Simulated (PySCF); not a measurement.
# C₅H₅BF−: runs on many settings, part 2 of 2

PySCF 2.14.0. Atoms count from 0. The steps go on from the part before.

**5. Excited states and response: PBE0/pcJ-1**

Job settings and geometry (Å):

```
{"job": {"kind": "uv", "xc": "PBE0", "basis": "pcJ-1", "nstates": 25, "ntriplets": 5, "tda": false, "grid": 3}, "charge": -1, "multiplicity": 1}
F      2.794676    -0.059308    -0.010462
C      1.380528     0.040595    -0.006990
B      0.658482     1.351614    -0.009618
C     -0.833616     1.183747    -0.004820
C     -1.414080    -0.069366     0.002150
C     -0.654692    -1.233114     0.004745
C      0.733964    -1.174259    -0.000433
H      1.209822     2.409169    -0.013928
H     -1.529792     2.029069    -0.006268
H     -2.503037    -0.175792     0.006997
H     -1.148584    -2.202606     0.010325
H      1.307528    -2.100434     0.002275
```

Method: TDDFT PBE0/pcJ-1, vertical, gas phase, core orbitals frozen in the response.

The program printed:

```text
coarse grid: 10704 points
cycle   1  E = -317.7549157397  dE =  9.571e-01  |g| = 6.442e-01  |ddm| = 3.152e+00
cycle   2  E = -317.7304409493  dE =  2.447e-02  |g| = 7.551e-01  |ddm| = 1.436e+00
cycle   3  E = -317.8600359221  dE = -1.296e-01  |g| = 1.152e-01  |ddm| = 8.179e-01
cycle   4  E = -317.8628229805  dE = -2.787e-03  |g| = 5.965e-02  |ddm| = 1.577e-01
cycle   5  E = -317.8638046757  dE = -9.817e-04  |g| = 9.568e-03  |ddm| = 5.998e-02
cycle   6  E = -317.8638239636  dE = -1.929e-05  |g| = 4.049e-03  |ddm| = 1.122e-02
cycle   7  E = -317.8638276313  dE = -3.668e-06  |g| = 6.192e-04  |ddm| = 3.337e-03
final grid: 147944 points
cycle   8  E = -317.9101300122  dE = -1.157e-04  |g| = 9.183e-03  |ddm| = 2.588e-02
cycle   9  E = -317.9101122154  dE =  1.780e-05  |g| = 1.345e-02  |ddm| = 1.811e-02
cycle  10  E = -317.9101500240  dE = -3.781e-05  |g| = 1.209e-03  |ddm| = 1.036e-02
cycle  11  E = -317.9101502793  dE = -2.554e-07  |g| = 4.559e-04  |ddm| = 1.530e-03
cycle  12  E = -317.9101503168  dE = -3.747e-08  |g| = 1.564e-04  |ddm| = 5.034e-04
cycle  13  E = -317.9101503226  dE = -5.817e-09  |g| = 4.283e-05  |ddm| = 1.571e-04
cycle  14  E = -317.9101503231  dE = -4.525e-10  |g| = 8.090e-06  |ddm| = 4.791e-05
converged SCF energy = -317.9101503231

Static polarisability (au): isotropic 71.656, principal 36.363 86.314 92.291

Singlet excitations
state   eV       nm        f      main configurations
  1   5.1172    242.3   0.07910   H->L 0.80, H-1->L+1 0.17
  2   5.1364    241.4   0.00269   H->L+2 0.99
  3   5.5140    224.9   0.12504   H->L+1 0.85, H-1->L 0.12
  4   6.1200    202.6   0.00351   H->L+3 0.92
  5   6.3236    196.1   0.00034   H-1->L+2 0.92
  6   6.5547    189.2   0.00239   H->L+4 0.96
  7   6.8986    179.7   0.42934   H-1->L 0.78, H->L+1 0.12
  8   6.9630    178.1   0.42916   H-1->L+1 0.76, H->L 0.14
  9   7.1104    174.4   0.01053   H->L+5 0.94
 10   7.2093    172.0   0.00359   H-2->L 0.73, H-1->L+3 0.20
 11   7.2701    170.5   0.00923   H-1->L+3 0.75, H-2->L 0.21
 12   7.4274    166.9   0.00021   H-2->L+1 0.67, H-3->L 0.30
 13   7.4920    165.5   0.00200   H-3->L 0.67, H-2->L+1 0.28
 14   7.7219    160.6   0.00033   H-3->L+1 0.46, H-1->L+4 0.32, H->L+6 0.18
 15   7.7723    159.5   0.01129   H-3->L+1 0.51, H-1->L+4 0.37, H->L+6 0.09
 16   7.9397    156.2   0.00880   H->L+6 0.63, H-1->L+4 0.29
 17   8.1371    152.4   0.00155   H-2->L+2 0.95
 18   8.2915    149.5   0.00053   H-1->L+5 0.93
 19   8.4009    147.6   0.00404   H->L+7 0.94
 20   8.4053    147.5   0.05953   H-3->L+2 0.92
 21   8.6587    143.2   0.00732   H->L+8 0.82, H-4->L+1 0.11
 22   8.9572    138.4   0.02309   H-4->L 0.83
 23   9.0212    137.4   0.01093   H->L+9 0.41, H-1->L+6 0.32, H-4->L+2 0.21
 24   9.0565    136.9   0.09075   H-2->L+3 0.91
 25   9.1069    136.1   0.00113   H-4->L+2 0.48, H->L+9 0.41

Triplet excitations (Tamm-Dancoff, eV): 3.8129 3.8770 4.7321 5.0174 5.4493
```

Wall time 52 s (1 thread of Arm Neoverse V2, shared host); peak memory 1 GiB.

Frontier orbitals and where they lie:

```csv
orbital,eV,atoms
HOMO−3,-3.81,"B2 31 %, C3 24 %, H7 21 %"
HOMO−2,-3.54,"B2 23 %, C1 22 %, F0 12 %"
HOMO−1,-1.92,"C6 30 %, C3 25 %, C4 24 %"
HOMO,-0.68,"B2 28 %, C5 26 %, C1 20 %"
LUMO,5.30,"C3 28 %, C6 28 %, C1 18 %"
LUMO+1,5.51,"B2 35 %, C5 23 %, C4 23 %"
LUMO+2,5.66,"H10 27 %, H9 21 %, H11 12 %"
```

With each of the 25 states as a Gaussian band of 0.4 eV half-width at 1/e, the curve within the window shown has maxima at 230 nm (ε 6,700), 179 nm (ε 35,000), 138 nm (ε 5,400) L/(mol cm). Beyond the last state computed it falls off for lack of states. The curve at chosen wavelengths:

```csv
nm,ε (L/mol/cm)
132,2184
138,5438
143,4264
149,3160
155,1802
160,1677
166,6486
172,21913
177,33966
183,30589
189,15506
194,6219
200,1797
206,1389
212,2699
217,4301
223,5954
229,6671
234,6508
240,5675
246,4474
251,3401
257,2227
263,1314
268,785
274,389
```

Further results of this job:

```csv
property,computed
polarisability (Å³),10.62
HOMO–LUMO gap (eV),5.97
−ε(HOMO) (eV),0.67
```

**6. NMR shieldings: mPW1PW91/pcSseg-1**

Job settings and geometry (Å):

```
{"job": {"kind": "nmr", "xc": "mPW1PW91", "basis": "pcSseg-1", "pop": true, "scf": {"max_cycle": 66}}, "charge": -1, "multiplicity": 1}
F      2.235741    -0.047446    -0.008370
C      1.104422     0.032476    -0.005592
B      0.526786     1.081291    -0.007694
C     -0.666893     0.946998    -0.003856
C     -1.131264    -0.055493     0.001720
C     -0.523754    -0.986491     0.003796
C      0.587171    -0.939407    -0.000346
H      0.967858     1.927335    -0.011142
H     -1.223834     1.623255    -0.005014
H     -2.002430    -0.140634     0.005598
H     -0.918867    -1.762085     0.008260
H      1.046022    -1.680347     0.001820
```

Level: GIAO mPW1PW91/pcSseg-1 NMR shielding, non-relativistic, gas phase.

The program printed:

```text
final grid: 105712 points
cycle   1  E = -316.6981267001  dE =  6.048e+00  |g| = 1.316e+00  |ddm| = 4.392e+00
cycle   2  E = -316.3919629311  dE =  3.062e-01  |g| = 1.759e+00  |ddm| = 6.948e+00
cycle   3  E = -317.1029136377  dE = -7.110e-01  |g| = 1.503e-01  |ddm| = 6.091e+00
cycle   4  E = -317.1056803954  dE = -2.767e-03  |g| = 8.345e-02  |ddm| = 2.425e-01
cycle   5  E = -317.1067204068  dE = -1.040e-03  |g| = 1.732e-02  |ddm| = 1.267e-01
cycle   6  E = -317.1067778200  dE = -5.741e-05  |g| = 4.913e-03  |ddm| = 2.942e-02
cycle   7  E = -317.1067829047  dE = -5.085e-06  |g| = 1.254e-03  |ddm| = 7.600e-03
cycle   8  E = -317.1067832275  dE = -3.228e-07  |g| = 2.690e-04  |ddm| = 1.855e-03
cycle   9  E = -317.1067832431  dE = -1.562e-08  |g| = 6.615e-05  |ddm| = 4.980e-04
cycle  10  E = -317.1067832440  dE = -8.823e-10  |g| = 2.417e-05  |ddm| = 1.267e-04
converged SCF energy = -317.1067832440

GIAO shielding tensors (ppm)
atom      isotropic    diamagn.    paramagn.     s11        s22        s33       span
  0 F      317.401     475.778    -158.377    266.178    295.827    390.198    124.019
  1 C       40.708     247.557    -206.849    -85.155     70.073    137.206    222.361
  2 B      103.165     185.549     -82.383     47.414     97.454    164.627    117.214
  3 C       86.233     245.909    -159.676    -55.333     85.651    228.381    283.714
  4 C      102.776     248.288    -145.512     -7.270    109.703    205.895    213.165
  5 C      113.651     250.667    -137.016     13.832    121.458    205.663    191.832
  6 C      107.199     241.131    -133.932     18.631    120.097    182.869    164.238
  7 H       31.551      38.285      -6.733     27.048     32.442     35.164      8.116
  8 H       29.960      40.072     -10.112     25.010     29.802     35.067     10.057
  9 H       30.492      41.878     -11.386     27.113     30.044     34.320      7.207
 10 H       31.951      43.580     -11.629     28.458     32.040     35.355      6.897
 11 H       31.371      42.056     -10.685     29.065     29.580     35.467      6.402
```

Wall time 14 s (1 thread of Arm Neoverse V2, shared host); peak memory 0.82 GiB.

The run ended normally, but its values are not to be used for the molecule: all coordinates were scaled by 0.8. 

**7. Run by run: NMR shifts**

Shifts (ppm) of some atoms, chosen among heavy atoms and hydrogens apart, with basis size and wall time:

```csv
run,C1,C3,C4,C6,C5,H9,H11,functions,time
LDA/aug-cc-pVDZ,189.8,131.9,123.5,114.9,106.3,7.51,7.22,206,37 s
PW91/pcJ-1,198.0,136.9,129.0,120.1,110.2,6.92,6.70,239,27 s
```

**8. What came out**

The summary covers parts 1 to 2.

```
                                  quantity                                            value
  ¹³C shifts against TMS (LDA/aug-cc-pVDZ)            189.8, 131.9, 123.5, 114.9, 106.3 ppm
   ¹H shifts against TMS (LDA/aug-cc-pVDZ)                 7.51, 7.48, 7.22, 6.43, 5.37 ppm
¹⁹F shifts against CFCl3 (LDA/aug-cc-pVDZ)                                       -138.7 ppm
         shieldings of B (LDA/aug-cc-pVDZ)                                      B2 86.9 ppm
               lowest singlet (PBE0/pcJ-1)                      5.12 eV (242 nm), f = 0.079
  brightest single state of those computed                      state 7, 6.90 eV, f = 0.429
                            lowest triplet                                          3.81 eV
                  range of the shift of C1                               189.8 to 198.0 ppm
             property runs in this session  5, of which 0 failed and 2 gave unsound results
```

In words: Single values in the summary come from the first sound run of each kind (LDA/aug-cc-pVDZ; PBE0/pcJ-1), which need not be the best level. At LDA/aug-cc-pVDZ: The widest tensor belongs to C3: span 245 ppm, with a paramagnetic part of -157 ppm. NICS(1)zz of -26 ppm above the planar ring from C1 marks a diatropic (aromatic) ring current. The lowest singlet, at 5.12 eV, is HOMO→LUMO 0.80, HOMO−1→LUMO+1 0.17 and is bright; of the 25 states computed, the strongest absorption comes from state 7 at 6.90 eV. The lowest triplet lies 1.30 eV below the lowest singlet (triplets in Tamm-Dancoff, singlets in full TDDFT). The lowest singlet lies above −ε(HOMO); no detachment energy was computed, so the anion's states may not be bound. Among the atoms with a shift in every run: In ppm, C1 moves most: its shift spreads over 8.3 ppm, from 189.8 (LDA/aug-cc-pVDZ) to 198.0 (PW91/pcJ-1). At PW91/pcJ-1 the HOMO lies above zero (+0.21 eV), as often for anions in the gas phase: self-interaction error lifts it, or the electron is held by the finite basis alone; counter-ions and solvent are missing.
